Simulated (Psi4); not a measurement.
# One shape, several levels: CdH2O2 (Cd(OH)2)

We compute a comparison of 6 runs (HF/STO-3G, HF/def2-SVPD, HF-D4/def2-TZVP, HF/def2-TZVP, PBE0/def2-SVP, MP2/def2-SVPD) of CdH2O2 (Cd(OH)2). 

Program for the calculation: Psi4 1.11.

## 1. Starting point

CdH2O2 has 5 atoms, charge 0, and is taken as a singlet. SMILES: `[OH][Cd][OH]`. The shape comes from GFN1-xTB, which is rough for such elements, and wasn't checked as a minimum.

Bond lengths: Cd1–O2 1.912 Å, Cd1–O4 1.913 Å, O2–H3 0.960 Å, O4–H5 0.960 Å. Angles: O2–Cd1–O4 178.8°, Cd1–O2–H3 109.7°, Cd1–O4–H5 110.0°.

## 2. Energy and forces at HF/STO-3G (run 1)

job.json reads:

```json
{
 "schema_name": "qcschema_input",
 "schema_version": 1,
 "molecule": {
  "schema_name": "qcschema_molecule",
  "schema_version": 2,
  "symbols": ["Cd", "O", "H", "O", "H"],
  "geometry": [0.02651286, -0.01683746, 0.00765339, 0.0227712, 0.04913288, 3.62113099, -0.72629734, 1.59521231, 4.20392253, -0.04166846, -0.05098481, -3.60608877, 0.71868174, -1.57650402, -4.22661814],
  "molecular_charge": 0,
  "molecular_multiplicity": 1,
  "fix_symmetry": "c1"
 },
 "driver": "gradient",
 "model": {
  "method": "hf",
  "basis": "STO-3G"
 },
 "keywords": {
  "reference": "rhf",
  "puream": true,
  "e_convergence": 1e-09,
  "d_convergence": 1e-08,
  "scf_type": "pk",
  "scf_properties": ["DIPOLE", "MAYER_INDICES", "MULLIKEN_CHARGES"]
 }
}
```

On the command line:

```
$ psi4 --qcschema job.json -n 1 --memory 1600MB
```

stdout:

```text
[...]
  Running in c1 symmetry.
[...]
  Nuclear repulsion =  253.311117716912634
[...]
  Multiplicity = 1
[...]
  Nalpha       = 33
  Nbeta        = 33
[...]
    Number of basis functions: 39
[...]
   @RHF iter   1: -5560.16762467431454   -3.74965e+00   1.48786e-02 DIIS/ADIIS
[...]
   @RHF iter  11: -5560.45795015598105   -2.72848e-12   3.99177e-09 DIIS
[...]
  @RHF Final Energy: -5560.45795015598105
   => Energetics <=
    Nuclear Repulsion Energy =            253.3111177169126336
    One-Electron Energy =               -8206.8604396091595845
    Two-Electron Energy =                2393.0913717362655007
    Total Energy =                      -5560.4579501559810524
[...]
  Mulliken Charges: (a.u.)
   Center  Symbol    Alpha    Beta     Spin     Total
       1    CD    23.66521 23.66521  0.00000  0.66958
       2     O     4.22749  4.22749  0.00000 -0.45497
       3     H     0.43999  0.43999  0.00000  0.12001
       4     O     4.22740  4.22740  0.00000 -0.45480
       5     H     0.43991  0.43991  0.00000  0.12018
   Total alpha = 33.00000, Total beta = 33.00000, Total charge =  0.00000
  Mayer Bond Indices:
[...]
  -Total Gradient:
     Atom            X                  Y                   Z
    ------   -----------------  -----------------  -----------------
       1        0.001776187585    -0.000879724407     0.000496373903
       2       -0.018238736169     0.037438945965     0.044976410122
       3        0.016645658872    -0.034398021128    -0.008044366320
       4        0.016953766907    -0.036194009861    -0.046372401716
       5       -0.017136877196     0.034032809431     0.008943984011
[...]
```

The result, in JSON:

```text
{
 "driver": "gradient",
 "model": {
  "method": "hf",
  "basis": "STO-3G"
 },
 "success": true,
 "return_result": [0.0017761875852145993, -0.0008797244067693232, 0.0004963739029758996, -0.01823873616905694, 0.037438945964991255, 0.04497641012193086, 0.0166456588717874, -0.034398021127721556, -0.008044366320409585, 0.016953766907208567, -0.036194009860719134, -0.04637240171648606, -0.01713687719551546, 0.03403280943099962, 0.008943984011360526],
 "properties": {
  "calcinfo_nbasis": 39,
  "calcinfo_nmo": 39,
  "calcinfo_nalpha": 33,
  "calcinfo_nbeta": 33,
  "calcinfo_natom": 5,
  "nuclear_repulsion_energy": 253.31111771691263,
  "return_energy": -5560.457950155981,
  "return_gradient": [0.0017761875852145993, -0.0008797244067693232, 0.0004963739029758996, -0.01823873616905694, 0.037438945964991255, 0.04497641012193086, 0.0166456588717874, -0.034398021127721556, -0.008044366320409585, 0.016953766907208567, -0.036194009860719134, -0.04637240171648606, -0.01713687719551546, 0.03403280943099962, 0.008943984011360526],
  "scf_one_electron_energy": -8206.86043960916,
  "scf_two_electron_energy": 2393.0913717362655,
  "scf_dipole_moment": [0.032034457388366966, -0.010199242771049333, -0.009990862381031362],
  "scf_total_energy": -5560.457950155981,
  "scf_total_gradient": [0.0017761875852145993, -0.0008797244067693232, 0.0004963739029758996, -0.01823873616905694, 0.037438945964991255, 0.04497641012193086, 0.0166456588717874, -0.034398021127721556, -0.008044366320409585, 0.016953766907208567, -0.036194009860719134, -0.04637240171648606, -0.01713687719551546, 0.03403280943099962, 0.008943984011360526],
  "scf_iterations": 11
 }
}
```

Run time: 2.5 s. Hardware: 1 thread of Intel Xeon at 2.60GHz (Ice Lake), shared host; peak memory 0.19 GiB.

## 3. Energy and forces at HF/def2-SVPD (core potential) (run 2)

cdh2o2.json reads:

```json
{
 "schema_name": "qcschema_input",
 "schema_version": 1,
 "molecule": {
  "schema_name": "qcschema_molecule",
  "schema_version": 2,
  "symbols": ["Cd", "O", "H", "O", "H"],
  "geometry": [0.02651286, -0.01683746, 0.00765339, 0.0227712, 0.04913288, 3.62113099, -0.72629734, 1.59521231, 4.20392253, -0.04166846, -0.05098481, -3.60608877, 0.71868174, -1.57650402, -4.22661814],
  "molecular_charge": 0,
  "molecular_multiplicity": 1,
  "fix_symmetry": "c1"
 },
 "driver": "gradient",
 "model": {
  "method": "scf",
  "basis": "def2-SVPD"
 },
 "keywords": {
  "puream": true,
  "e_convergence": 1e-09,
  "d_convergence": 1e-08,
  "scf_type": "pk",
  "scf_properties": ["QUADRUPOLE", "DIPOLE", "WIBERG_LOWDIN_INDICES"]
 }
}
```

On the command line:

```
$ psi4 --qcschema cdh2o2.json -n 1 --memory 1600MB
```

stdout:

```text
[...]
    !!!  WARNING: ECP capability is in beta. Please check occupations closely.  !!!
[...]
  Running in c1 symmetry.
[...]
  Nuclear repulsion =  117.082884877692692
[...]
  Multiplicity = 1
[...]
  Nalpha       = 19
  Nbeta        = 19
[...]
    Number of basis functions: 96
[...]
   @RHF iter   1:  -317.29537204502140   -1.36186e+00   8.70701e-03 DIIS/ADIIS
[...]
   @RHF iter  12:  -317.60151754998606   -1.18803e-11   8.89066e-09 DIIS
[...]
    Orbital Energies [Eh]
    ---------------------
    Doubly Occupied:
       1A    -20.525336     2A    -20.525144     3A     -4.849552
       4A     -3.214979     5A     -3.213386     6A     -3.210142
       7A     -1.262347     8A     -1.245779     9A     -0.794900
      10A     -0.778236    11A     -0.773775    12A     -0.772488
      13A     -0.772447    14A     -0.616021    15A     -0.578526
      16A     -0.474591    17A     -0.470690    18A     -0.468530
      19A     -0.447641
[...]
  @RHF Final Energy:  -317.60151754998606
   => Energetics <=
    Nuclear Repulsion Energy =            117.0828848776926918
    One-Electron Energy =                -739.3797856005843414
    Two-Electron Energy =                 304.6953831729056219
    Total Energy =                       -317.6015175499860561
[...]
  -Total Gradient:
     Atom            X                  Y                   Z
    ------   -----------------  -----------------  -----------------
       1        0.000199293254    -0.000001557969     0.000182627860
       2        0.010389962875    -0.022520783580    -0.034044077793
       3       -0.008815221057     0.017995032297    -0.002666259748
       4       -0.010872724440     0.022379005986     0.034326462152
       5        0.009098689369    -0.017851696734     0.002201247528
[...]
```

The result, in JSON:

```text
{
 "driver": "gradient",
 "model": {
  "method": "scf",
  "basis": "def2-SVPD"
 },
 "success": true,
 "return_result": [0.00019929325418509584, -1.557968660519972e-06, 0.0001826278603865943, 0.010389962874696929, -0.02252078358041182, -0.03404407779333857, -0.008815221057441064, 0.017995032296826308, -0.002666259748210942, -0.010872724440499387, 0.02237900598648973, 0.03432646215235011, 0.00909868936905775, -0.017851696734472622, 0.002201247528142991],
 "properties": {
  "calcinfo_nbasis": 96,
  "calcinfo_nmo": 96,
  "calcinfo_nalpha": 19,
  "calcinfo_nbeta": 19,
  "calcinfo_natom": 5,
  "nuclear_repulsion_energy": 117.08288487769269,
  "return_energy": -317.60151754998606,
  "return_gradient": [0.00019929325418509584, -1.557968660519972e-06, 0.0001826278603865943, 0.010389962874696929, -0.02252078358041182, -0.03404407779333857, -0.008815221057441064, 0.017995032296826308, -0.002666259748210942, -0.010872724440499387, 0.02237900598648973, 0.03432646215235011, 0.00909868936905775, -0.017851696734472622, 0.002201247528142991],
  "scf_one_electron_energy": -739.3797856005843,
  "scf_two_electron_energy": 304.6953831729056,
  "scf_dipole_moment": [0.040595583719519324, -0.011795473236003495, -0.012343881148973779],
  "scf_total_energy": -317.60151754998606,
  "scf_total_gradient": [0.00019929325418509584, -1.557968660519972e-06, 0.0001826278603865943, 0.010389962874696929, -0.02252078358041182, -0.03404407779333857, -0.008815221057441064, 0.017995032296826308, -0.002666259748210942, -0.010872724440499387, 0.02237900598648973, 0.03432646215235011, 0.00909868936905775, -0.017851696734472622, 0.002201247528142991],
  "scf_iterations": 12
 }
}
```

Run time: 7.5 s. Hardware: 1 thread of Intel Xeon at 2.60GHz (Ice Lake), shared host; peak memory 0.35 GiB.

Runs 3 to 5 aren't shown in full; the table further down has their settings and results.

## 4. A single-point energy at MP2/def2-SVPD (core potential) (run 6)

job.json: that of step 2 with these lines changed.

```diff
@@ -10,11 +10,12 @@
   "molecular_multiplicity": 1,
-  "fix_symmetry": "c1"
+  "fix_symmetry": "c1",
+  "fix_com": true,
+  "fix_orientation": true
  },
- "driver": "gradient",
+ "driver": "energy",
  "model": {
-  "method": "hf",
-  "basis": "STO-3G"
+  "method": "mp2",
+  "basis": "def2-SVPD"
  },
  "keywords": {
-  "reference": "rhf",
   "puream": true,
@@ -23,3 +24,4 @@
   "scf_type": "pk",
-  "scf_properties": ["DIPOLE", "MAYER_INDICES", "MULLIKEN_CHARGES"]
+  "num_frozen_docc": 2,
+  "mp2_type": "conv"
  }
```

On the command line:

```
$ psi4 --qcschema job.json -n 1 --memory 1600MB
```

stdout:

```text
[...]
    !!!  WARNING: ECP capability is in beta. Please check occupations closely.  !!!
[...]
  Running in c1 symmetry.
[...]
  Nuclear repulsion =  117.082884877692692
[...]
  Multiplicity = 1
[...]
  Nalpha       = 19
  Nbeta        = 19
[...]
    Number of basis functions: 96
[...]
   @RHF iter   1:  -317.30797006812912   -1.35845e+00   8.54573e-03 ADIIS/DIIS
[...]
   @RHF iter  12:  -317.60151754998566   -1.15392e-11   8.57832e-09 DIIS
[...]
  @RHF Final Energy:  -317.60151754998566
   => Energetics <=
    Nuclear Repulsion Energy =            117.0828848776926918
    One-Electron Energy =                -739.3797856309776080
    Two-Electron Energy =                 304.6953832032992864
    Total Energy =                       -317.6015175499856582
[...]
 Multipole Moments:
 ------------------------------------------------------------------------------------
     Multipole            Electronic (a.u.)      Nuclear  (a.u.)        Total (a.u.)
 ------------------------------------------------------------------------------------
 L = 1.  Multiply by 2.5417464519 to convert [e a0] to [Debye]
 Dipole X            :         -0.3308679            0.3714635            0.0405956
 Dipole Y            :          0.3210609           -0.3328563           -0.0117955
 Dipole Z            :         -0.2630538            0.2507099           -0.0123439
 Magnitude           :                                                    0.0440398
[...]
	SCS-MP2 Total Energy (a.u.)        :  -318.35123106212825
	SOS-MP2 Total Energy (a.u.)        :  -318.26684470606972
	SCSN-MP2 Total Energy (a.u.)       :  -318.04707750997494
[...]
	SOS-PI-MP2 Total Energy (a.u.)     :  -318.37773256541703
[...]
	MP2 Total Energy (a.u.)            :  -318.40911591489811
[...]
```

The result, in JSON:

```text
{
 "driver": "energy",
 "model": {
  "method": "mp2",
  "basis": "def2-SVPD"
 },
 "success": true,
 "return_result": -318.4091159148981,
 "properties": {
  "calcinfo_nbasis": 96,
  "calcinfo_nmo": 96,
  "calcinfo_nalpha": 19,
  "calcinfo_nbeta": 19,
  "calcinfo_natom": 5,
  "nuclear_repulsion_energy": 117.08288487769269,
  "return_energy": -318.4091159148981,
  "scf_one_electron_energy": -739.3797856309776,
  "scf_two_electron_energy": 304.6953832032993,
  "scf_dipole_moment": [0.04059557913434664, -0.011795471263152946, -0.01234388135210951],
  "scf_total_energy": -317.60151754998566,
  "scf_iterations": 12,
  "mp2_same_spin_correlation_energy": -0.2531590681757291,
  "mp2_opposite_spin_correlation_energy": -0.5544392967366972,
  "mp2_singles_energy": 0.0,
  "mp2_doubles_energy": -0.8075983649124263,
  "mp2_correlation_energy": -0.807598364912451,
  "mp2_total_energy": -318.4091159148981
 }
}
```

Run time: 6.3 s. Hardware: 1 thread of Intel Xeon at 2.60GHz (Ice Lake), shared host; peak memory 0.56 GiB.

## 5. Overview of the runs

```tsv
run	level	core potential	task	energy (Eh)	dipole moment (D)	HOMO energy (eV)	LUMO energy (eV)	wall time
1	HF/STO-3G	none	gradient	-5560.457950	0.09	-7.62	9.03	2.5 s
2	HF/def2-SVPD (core potential)	def2	gradient	-317.601518	0.11	-12.18	1.15	7.5 s
3	HF-D4/def2-TZVP (density fitting, core potential)	def2	energy	-317.817056	0.11	-12.05	1.52	3.9 s
4	HF/def2-TZVP (density fitting, core potential)	def2	energy	-317.808591	0.11	-12.05	1.52	2.7 s
5	PBE0/def2-SVP (core potential)	def2	energy	-319.079473	0.08	-7.48	-0.91	9 s
6	MP2/def2-SVPD (core potential)	def2	energy	-318.409116	–	-12.18	1.15	6.3 s
```

## 6. What came out

| quantity | value |
| --- | --- |
| run 6: total energy | -318.40912 Eh |
| run 6: HOMO energy (Hartree–Fock orbitals) | -12.18 eV |
| run 6: LUMO energy (Hartree–Fock orbitals) | 1.15 eV |
| run 6: HOMO–LUMO gap (Hartree–Fock orbitals) | 13.33 eV |
| run 6: correlation energy (2 core orbitals frozen) | -807.6 mEh |

In words: Over runs 1, 2, 3, 4, 5 the dipole moment (its size) runs from 0.08 D (PBE0/def2-SVP) to 0.11 D (HF-D4/def2-TZVP). The two ends differ in method and basis. Over runs 1, 2, 3, 4, 5 the HOMO–LUMO gap runs from 6.57 eV (PBE0/def2-SVP) to 16.65 eV (HF/STO-3G). The two ends differ in method and basis and core potential. Some runs of one species differ in core potentials or relativity; totals across that change don't compare. In run 1 the basis is minimal, so the values are rough. In run 1 relativity is left out where basis or elements ask for it. All runs together took 32 s, the longest 9 s.
